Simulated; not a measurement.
# Cu27CO2 slab, Cu27 slab: relaxing the atoms and nudged elastic band

Aim: for Cu27CO2 slab, Cu27 slab, 4 runs in a chain (relaxing the atoms and nudged elastic band).

Computed with an electronic-structure code (DFT PBE, scalar-relativistic, plane waves, PAW, unless a step's input says otherwise).

## Step 1: The system as given

Symmetry: P1, No. 1, triclinic system. The conventional cell has a = 7.669 Å, b = 7.669 Å, c = 20.615 Å, α = 90.00°, β = 90.00°, γ = 90.00°. Around Cu (site symmetry 1) lie 8 Cu at 2.56 Å. Only part of the 30 independent sites is listed.

As a file:

```cif
data_structure
_symmetry_space_group_name_H-M 'P 1'
_symmetry_Int_Tables_number 1
_cell_length_a 7.6686
_cell_length_b 7.6686
_cell_length_c 20.6150
_cell_angle_alpha 90.000
_cell_angle_beta 90.000
_cell_angle_gamma 90.000
_cell_volume 1212.31
loop_
_atom_site_label
_atom_site_type_symbol
_atom_site_fract_x
_atom_site_fract_y
_atom_site_fract_z
_atom_site_occupancy
Cu1 Cu 0.00000 0.00000 0.41232 1
Cu2 Cu 0.33333 0.00000 0.41232 1
Cu3 Cu 0.66667 0.00000 0.41232 1
Cu4 Cu 0.00000 0.33333 0.41232 1
Cu5 Cu 0.33333 0.33333 0.41232 1
Cu6 Cu 0.66667 0.33333 0.41232 1
Cu7 Cu 0.00000 0.66667 0.41232 1
Cu8 Cu 0.33333 0.66667 0.41232 1
Cu9 Cu 0.66667 0.66667 0.41232 1
Cu10 Cu 0.16667 0.16667 0.50000 1
Cu11 Cu 0.50000 0.16667 0.50000 1
Cu12 Cu 0.83333 0.16667 0.50000 1
Cu13 Cu 0.16667 0.50000 0.50000 1
Cu14 Cu 0.50000 0.50000 0.50000 1
Cu15 Cu 0.83333 0.50000 0.50000 1
Cu16 Cu 0.16667 0.83333 0.50000 1
Cu17 Cu 0.50000 0.83333 0.50000 1
Cu18 Cu 0.83333 0.83333 0.50000 1
Cu19 Cu 0.00000 0.00000 0.58768 1
Cu20 Cu 0.33333 0.00000 0.58768 1
Cu21 Cu 0.66667 0.00000 0.58768 1
Cu22 Cu 0.00000 0.33333 0.58768 1
Cu23 Cu 0.33333 0.33333 0.58768 1
Cu24 Cu 0.66667 0.33333 0.58768 1
Cu25 Cu 0.00000 0.66667 0.58768 1
Cu26 Cu 0.33333 0.66667 0.58768 1
Cu27 Cu 0.66667 0.66667 0.58768 1
C1 C 0.50000 0.40000 0.74776 1
O1 O 0.35656 0.35436 0.75261 1
O2 O 0.64344 0.44564 0.74291 1
```

## Step 2: Relaxing the atoms: Cu27CO2 slab, no spin

The input, input.yaml:

```yaml
crystal:
  lattice:
    - [7.668573042, 0.0, 0.0]
    - [0.0, 7.668573042, 0.0]
    - [0.0, 0.0, 20.615]
  atoms:
    - { symbol: Cu, position: [0.0, 0.0, 0.4123211254] }
    - { symbol: Cu, position: [0.3333333333, 0.0, 0.4123211254] }
    - { symbol: Cu, position: [0.6666666667, 0.0, 0.4123211254] }
    - { symbol: Cu, position: [0.0, 0.3333333333, 0.4123211254] }
    - { symbol: Cu, position: [0.3333333333, 0.3333333333, 0.4123211254] }
    - { symbol: Cu, position: [0.6666666667, 0.3333333333, 0.4123211254] }
    - { symbol: Cu, position: [0.0, 0.6666666667, 0.4123211254] }
    - { symbol: Cu, position: [0.3333333333, 0.6666666667, 0.4123211254] }
    - { symbol: Cu, position: [0.6666666667, 0.6666666667, 0.4123211254] }
    - { symbol: Cu, position: [0.1666666667, 0.1666666667, 0.5] }
    - { symbol: Cu, position: [0.5, 0.1666666667, 0.5] }
    - { symbol: Cu, position: [0.8333333333, 0.1666666667, 0.5] }
    - { symbol: Cu, position: [0.1666666667, 0.5, 0.5] }
    - { symbol: Cu, position: [0.5, 0.5, 0.5] }
    - { symbol: Cu, position: [0.8333333333, 0.5, 0.5] }
    - { symbol: Cu, position: [0.1666666667, 0.8333333333, 0.5] }
    - { symbol: Cu, position: [0.5, 0.8333333333, 0.5] }
    - { symbol: Cu, position: [0.8333333333, 0.8333333333, 0.5] }
    - { symbol: Cu, position: [0.0, 0.0, 0.5876788746] }
    - { symbol: Cu, position: [0.3333333333, 0.0, 0.5876788746] }
    - { symbol: Cu, position: [0.6666666667, 0.0, 0.5876788746] }
    - { symbol: Cu, position: [0.0, 0.3333333333, 0.5876788746] }
    - { symbol: Cu, position: [0.3333333333, 0.3333333333, 0.5876788746] }
    - { symbol: Cu, position: [0.6666666667, 0.3333333333, 0.5876788746] }
    - { symbol: Cu, position: [0.0, 0.6666666667, 0.5876788746] }
    - { symbol: Cu, position: [0.3333333333, 0.6666666667, 0.5876788746] }
    - { symbol: Cu, position: [0.6666666667, 0.6666666667, 0.5876788746] }
    - { symbol: C, position: [0.5, 0.4, 0.747756488] }
    - { symbol: O, position: [0.3565574072, 0.354359175, 0.7526073248] }
    - { symbol: O, position: [0.6434425928, 0.445640825, 0.7429056512] }
scf:
  occupations: { method: gaussian, width: 0.1 }
output:
  forces: true
  write_density: true
  write_potential: true
  elf: true
  volumetric_format: npy
hamiltonian:
  xc: pbe
kpoints:
  mp_grid: { grid: [3, 3, 1] }
efield:
  axis: 3
  dipole_correction: true
relax:
  f_tol: 0.03
  max_steps: 30
  constraints: [{ sites: [0, 1, 2, 3, 4, 5, 6, 7, 8] }]
```

Run with:

```console
$ dft run input.yaml --threads 8 --pin off --max-ram 18432MiB --backend cpu --events-out ev --progress --plain --runs-dir out
```

What it wrote:

```text
Warning: RAYON_NUM_THREADS=8 ignored (pool sized by the plan → 8); use --threads N
Engine: dft, x86_64-unknown-linux-gnu
Pseudopotentials: kind: paw
Pseudopotential: Cu, paw, valence charge 19, recommended cutoff 420 eV (normal), Cu.paw
Pseudopotential: C, paw, valence charge 4, recommended cutoff 420 eV (normal), C.paw
Pseudopotential: O, paw, valence charge 6, recommended cutoff 420 eV (normal), O.paw
Functional definition: PBE
  parameter kappa = 0.804
  parameter beta = 0.06672455060314922
  exchange = pbe_x(kappa = kappa, mu = beta*pi^2/3)
  correlation = pbe_c(beta = beta)
Crystal: 30 atoms, lattice volume = 1212.307 Å³
Basis set: ecut = 420 eV, 23641 PW (Γ), exchange–correlation on 108×108×288 points (8 copies of the dense FFT grid, shifted against one another)
Bands: 318, of which v1, the nominal top of the filled ones, is band 265 counted from 1 (264 counted from 0)
Symmetry: 1 space group operations
Space group: P1 (ITA 1), of the structure as read, at distance tolerance 1.1e-4 Å
k-points: 5 of 9 (time reversal used)
Non-local potential: Cu, projectors of the file, l = 0: 3, l = 1: 2, l = 2: 3, l = 3: 1
Non-local potential: C, projectors of the file, l = 0: 2, l = 1: 2, l = 2: 1
Non-local potential: O, projectors of the file, l = 0: 2, l = 1: 2, l = 2: 1
PAW form: soft (Blöchl's): semilocal exchange-correlation on the pseudo side does not see the compensation charge
PAW one-centre angular grid: Cu, 590 points (default); XC on 64 Gauss nodes
PAW one-centre angular grid: C, 110 points (default); XC on 64 Gauss nodes
PAW one-centre angular grid: O, 110 points (default); XC on 64 Gauss nodes
Initial density: superposition of atomic densities (neutral atoms: chi_scale 0, normalization atom), corrected by the library's trained network
Initial wavefunctions: pseudopotential atomic-orbital guess
Functional: x = pbe(κ = 0.804, μ = 0.2195149727645171), c = pbe(β = 0.06672455060314922)
SCF iter   1: F=—  HF=-180253.610262 eV  |F-HF|=—  |Δ(HF+E_count)|=         —  Δρ=3.36e-3  dr2=2.53e-1  ethr=1.77e-3  p=-0.113 e·Å  D=-1.68e-2 V/Å  ΔV_dip=0.35 eV  dr2_dipole=1.93e-2  V_vac-E_F(+/−)=4.96/4.61 eV  ⟨swp⟩=6.8  Hψ=6888  notcnv=0  defer=119
efield: sawtooth ramp at fractional position 0.0325 (placed from the atoms, in the widest stretch of the axis that holds none; the zero of the levels goes with the place), width 0.1000; the density the first Hamiltonian is built on has a dipole p = -0.113 e·Å; the dipole correction subtracts the counter field D = -1.68e-2 V/Å, which shifts the + side's vacuum level by +0.35 eV against the − side's; the planar-averaged density in the ramp window peaks in size at 6.8e-5 e/Å³
preconditioner: auto → LDOS  [metal: Δε(μ)=0.004 eV  Ē_g=7.928 eV  σ=0.100 eV  W_gap=0.02  n_scr=254 (ndim 8)  ℏωp=18.9 eV  f_vac=0.645  D(μ)=18.31/eV (n_scr^D=78)  β→1.0]
SCF iter   2: F=—  HF=-180253.617547 eV  |F-HF|=—  |Δ(HF+E_count)|=   7.28e-3  Δρ=4.07e-3  dr2=1.96e-1  ethr=4.78e-5  p=0.011 e·Å  D=1.65e-3 V/Å  ΔV_dip=-0.03 eV  dr2_dipole=3.96e-4  V_vac-E_F(+/−)=4.64/4.68 eV  ⟨swp⟩=3.0  Hψ=2665  notcnv=0  defer=191
SCF iter   3: F=—  HF=-180253.575362 eV  |F-HF|=—  |Δ(HF+E_count)|=   4.22e-2  Δρ=1.19e-3  dr2=2.41e-2  ethr=3.71e-5  p=0.005 e·Å  D=6.95e-4 V/Å  ΔV_dip=-0.01 eV  dr2_dipole=7.87e-4  V_vac-E_F(+/−)=4.66/4.67 eV  ⟨swp⟩=3.0  Hψ=2117  notcnv=0  defer=185
SCF iter   4: F=—  HF=-180253.575972 eV  |F-HF|=—  |Δ(HF+E_count)|=   6.10e-4  Δρ=1.07e-3  dr2=1.61e-2  ethr=4.55e-6  p=0.021 e·Å  D=3.14e-3 V/Å  ΔV_dip=-0.06 eV  dr2_dipole=1.56e-4  V_vac-E_F(+/−)=4.61/4.68 eV  ⟨swp⟩=2.8  Hψ=2171  notcnv=0  defer=185
SCF iter   5: F=—  HF=-180253.575514 eV  |F-HF|=—  |Δ(HF+E_count)|=   4.58e-4  Δρ=5.78e-4  dr2=4.36e-3  ethr=3.04e-6  p=0.032 e·Å  D=4.71e-3 V/Å  ΔV_dip=-0.10 eV  dr2_dipole=5.74e-9  V_vac-E_F(+/−)=4.60/4.70 eV  ⟨swp⟩=2.0  Hψ=2195  notcnv=0  defer=184
[... 41 lines left out ...]
  E_closure    = -0.000000  (closes the sum)
  Σ components = -180253.653117   (vs F -180253.653117, Δ=0.00e0)
--- Forces (eV/Å), atoms counted from 1 ---
  atom   1  Cu     0.00010298    -0.00117562     0.00067166
  atom   2  Cu     0.00011441    -0.00053231    -0.00039818
  atom   3  Cu    -0.00007425    -0.00129838    -0.00031849
  atom   4  Cu     0.00092817    -0.00001194    -0.00056876
  atom   5  Cu    -0.00010650    -0.00005183    -0.00066987
  atom   6  Cu    -0.00048514     0.00024404     0.00108700
  atom   7  Cu     0.00018167     0.00052350     0.00005524
  atom   8  Cu     0.00019803    -0.00030764     0.00122012
  atom   9  Cu    -0.00042807     0.00012167    -0.00112174
  atom  10  Cu     0.00008962     0.00011481     0.00007760
  atom  11  Cu    -0.00006871    -0.00000708    -0.00004254
  atom  12  Cu    -0.00001038    -0.00001002    -0.00005102
  atom  13  Cu     0.00001368    -0.00007143    -0.00007807
  atom  14  Cu    -0.00000625    -0.00002387    -0.00007539
  atom  15  Cu    -0.00000789     0.00007435    -0.00005379
  atom  16  Cu    -0.00004440    -0.00003049    -0.00002154
  atom  17  Cu     0.00009218     0.00001023     0.00007454
  atom  18  Cu    -0.00005671    -0.00007644     0.00007928
  atom  19  Cu     0.00003239     0.00006511    -0.00006042
  atom  20  Cu    -0.00019281    -0.00007924    -0.00015833
  atom  21  Cu     0.00016553     0.00006726    -0.00013574
  atom  22  Cu    -0.00009053     0.00012363     0.00006446
  atom  23  Cu     0.00001742     0.00019995     0.00017395
  atom  24  Cu     0.00013579     0.00010859    -0.00012635
  atom  25  Cu     0.00007897    -0.00014438     0.00005695
  atom  26  Cu    -0.00019030    -0.00011350    -0.00013895
  atom  27  Cu     0.00003742    -0.00035412     0.00034863
  atom  28  C      0.00079237     0.00133485     0.00001344
  atom  29  O      0.01686835     0.01239946     0.00122788
  atom  30  O     -0.01810302    -0.01116960    -0.00111225
  max |Σ_I F_I| component: 7.04e-5 eV/Å
--- Band table (eV; the first three rows and the last of 5) ---
[... 4 lines left out ...]
--- Relaxed structure (20 steps of the walk, 20 accepted, 0 SCFs on fresh bases) ---
  F+E_penalty+E_count = -180253.65311721 eV   max|allowed force component| = 1.810e-2 eV/Å
  atoms:
    - { symbol: Cu, position: [0.0, 0.0, 0.4123211254] }
    - { symbol: Cu, position: [0.33333333330000003, 0.0, 0.4123211254] }
    - { symbol: Cu, position: [0.6666666667000002, 0.0, 0.4123211254] }
    - { symbol: Cu, position: [0.0, 0.33333333330000003, 0.4123211254] }
    - { symbol: Cu, position: [0.33333333330000003, 0.33333333330000003, 0.4123211254] }
    - { symbol: Cu, position: [0.6666666667000002, 0.33333333330000003, 0.4123211254] }
    - { symbol: Cu, position: [0.0, 0.6666666667000002, 0.4123211254] }
    - { symbol: Cu, position: [0.33333333330000003, 0.6666666667000002, 0.4123211254] }
    - { symbol: Cu, position: [0.6666666667000002, 0.6666666667000002, 0.4123211254] }
    - { symbol: Cu, position: [0.16673151035595993, 0.16668119490228395, 0.4983710591025298] }
    - { symbol: Cu, position: [0.4999302427085497, 0.1666017313583921, 0.4983221943824947] }
    - { symbol: Cu, position: [0.8333732711368167, 0.16663269855506382, 0.49831374881464735] }
    - { symbol: Cu, position: [0.16665915901333878, 0.4999325737064195, 0.49834957798600604] }
    - { symbol: Cu, position: [0.5000032081672301, 0.5000081839502424, 0.4983284641992295] }
    - { symbol: Cu, position: [0.8333479826542728, 0.5000788969103247, 0.49833377146643815] }
    - { symbol: Cu, position: [0.16668301721929746, 0.8333434972413998, 0.4983404700367784] }
    - { symbol: Cu, position: [0.5000553555610883, 0.8333086430113754, 0.49834476311987086] }
    - { symbol: Cu, position: [0.8332450010177486, 0.8332448737076665, 0.49837621049403075] }
    - { symbol: Cu, position: [-3.211467612139523e-5, -1.9804259825079792e-5, 0.5843310522117654] }
    - { symbol: Cu, position: [0.33341106661781467, -0.00012275552382389938, 0.5843781421405572] }
    - { symbol: Cu, position: [0.6666387691257446, 6.091524328502926e-5, 0.5843675008832498] }
    - { symbol: Cu, position: [-6.871311705575276e-5, 0.3333273174183461, 0.5843430639606331] }
    - { symbol: Cu, position: [0.33349300084865996, 0.3333684045341571, 0.58443218523661] }
    - { symbol: Cu, position: [0.6666809716297152, 0.3332510424450103, 0.5842302460962329] }
    - { symbol: Cu, position: [5.7307231572243e-5, 0.6666746762018677, 0.5843512846743423] }
    - { symbol: Cu, position: [0.33336277939220965, 0.6666066533713059, 0.5843301147240186] }
    - { symbol: Cu, position: [0.666507713755264, 0.6665314551283021, 0.5844867638046771] }
    - { symbol: C, position: [0.4969918238886118, 0.41927029290694134, 0.768142923464172] }
    - { symbol: O, position: [0.3742187033317406, 0.32883071020601445, 0.7650187526037733] }
    - { symbol: O, position: [0.6197372775339408, 0.5096749705363798, 0.7713297699202066] }
```

Run time: 3.5 min. Hardware: 8 threads of AMD EPYC 9R45 (Zen 5), shared host; peak memory 9.1 GiB.

Step by step:

```
step  E - E(step 1) (eV/cell)  largest force component (eV/Å)
   1                   0.0000                          1.2755
   2                  -0.0560                          0.1087
   3                  -0.0750                          0.1283
   4                  -0.0755                          0.0169
   5                  -0.0755                          0.0170
   6                  -0.0758                          0.0045
   7                  -0.0759                          0.0703
   8                  -0.0761                          0.0500
   9                  -0.0762                          0.0791
  10                  -0.0764                          0.0920
  11                  -0.0765                          0.0659
  12                  -0.0767                          0.0635
  13                  -0.0768                          0.0666
  14                  -0.0769                          0.0754
  15                  -0.0771                          0.0469
  16                  -0.0772                          0.0355
  17                  -0.0772                          0.1069
  18                  -0.0774                          0.0284
  19                  -0.0774                          0.0272
  20                  -0.0775                          0.0181
```

Step 1 is the start.

The cell repeats along c, and a dipole correction in the vacuum removes the field between the copies.

Atoms 1, 2, 3, 4, 5, 6, 7, 8, 9 (counted from 1; the input counts from 0) are held at their places.

Density in a lattice plane of the grid's cell (edges 7.67 and 20.61 Å, at 0.329 of the third edge), which holds Cu and O.

Ten even steps from '0' (-0.01 e/Å³) to '9' (37.00 e/Å³):
```
00000000
00000000
00000000
00000000
00010000
00000000
00000000
70030300
00000000
00000000
00000000
90040400
00000000
00000000
00000000
00000000
00000000
00000000
00000000
00000000
```
Columns run along the first of these edges and rows up along the second, over one cell in 8 and 20 even steps from the bottom left corner. Atoms in the plane (fractional): Cu at (0.00, 0.41), Cu at (0.33, 0.41), Cu at (0.67, 0.41), Cu at (1.00, 0.58), Cu at (0.33, 0.58), Cu at (0.67, 0.58), O at (0.37, 0.77).

ELF in the same plane.

Ten even steps from ' ' (0.00) to '@' (0.79):
```
                
                
      ..        
    ##@@**::..  
    @@%%%%::    
      ::        
..::....::....::
%%::::++::++::::
::::::::--::::::
::::::::::::::::
::--::::--::::--
@@::::**::**::::
..::....::....::
                
                
                
                
                
                
                
```
Columns run along the first of these edges and rows up along the second, over one cell in 8 and 20 even steps from the bottom left corner. Atoms in the plane (fractional): Cu at (0.00, 0.41), Cu at (0.33, 0.41), Cu at (0.67, 0.41), Cu at (1.00, 0.58), Cu at (0.33, 0.58), Cu at (0.67, 0.58), O at (0.37, 0.77).

Both are smooth fields of the valence electrons: close to the nuclei they are not physical.

Outside the cores ELF peaks at 0.88 beside O, off the lines to its neighbours, 0.6 Å from O; 0.82 on the C–O line, 0.6 Å from C; 0.82 between the atoms, 0.6 Å from C.

## Step 3: Relaxing the atoms

input.yaml: that of step 2 with these lines changed.

```diff
@@ -33,5 +33,5 @@
     - { symbol: Cu, position: [0.6666666667, 0.6666666667, 0.5876788746] }
-    - { symbol: C, position: [0.5, 0.4, 0.747756488] }
-    - { symbol: O, position: [0.3565574072, 0.354359175, 0.7526073248] }
-    - { symbol: O, position: [0.6434425928, 0.445640825, 0.7429056512] }
+    - { symbol: C, position: [0.3333333333, 0.3333333333, 0.6783895222] }
+    - { symbol: O, position: [0.3333333333, 0.3333333333, 0.7346592287] }
+    - { symbol: O, position: [0.8333333333, 0.5, 0.6264855688] }
 scf:
@@ -40,6 +40,2 @@
   forces: true
-  write_density: true
-  write_potential: true
-  elf: true
-  volumetric_format: npy
 hamiltonian:
@@ -52,4 +48,4 @@
 relax:
-  f_tol: 0.03
-  max_steps: 30
+  f_tol: 0.02
+  max_steps: 80
   constraints: [{ sites: [0, 1, 2, 3, 4, 5, 6, 7, 8] }]
```

Run with:

```console
$ dft run input.yaml --threads 8 --pin off --max-ram 18432MiB --backend cpu --events-out ev --progress --plain --runs-dir out
```

What it wrote (excerpt; [...] marks lines left out):

```text
Warning: RAYON_NUM_THREADS=8 ignored (pool sized by the plan → 8); use --threads N
[...]
[... 5 set-up lines as earlier in the session ...]
[...]
Crystal: 30 atoms, lattice volume = 1212.307 Å³
[...]
    - { symbol: Cu, position: [0.0013185043398061735, 0.6697378747781008, 0.5865115727739907] }
    - { symbol: Cu, position: [0.33333333333333337, 0.6689559852753715, 0.5829156306940734] }
    - { symbol: Cu, position: [0.6653481623268607, 0.6697378747781008, 0.5865115727739907] }
    - { symbol: C, position: [0.33333333333333337, 0.36742976891918605, 0.6772716054154078] }
    - { symbol: O, position: [0.33333333333333337, 0.38700389960083453, 0.732499753378281] }
    - { symbol: O, position: [0.8333333333333335, 0.50258100404782, 0.626998896461768] }
```

It took 67 s on 8 threads of AMD EPYC 9R45 (Zen 5), shared host; peak memory 6 GiB.

The steps of the relaxation:

| step | energy from step 1 (eV/cell) | largest force component (eV/Å) |
| --- | --- | --- |
| 1 | 0.0000 | 1.1620 |
| 2 | -0.0879 | 0.5647 |
| 3 | -0.1507 | 0.0809 |
| 4 | -0.1523 | 0.0734 |
| 5 | -0.1535 | 0.0187 |
| 6 | -0.1543 | 0.0439 |
| 7 | -0.1546 | 0.0246 |
| 8 | -0.1546 | 0.0091 |

Step 1 is the start.

(Part 1 of 3 ends here.)
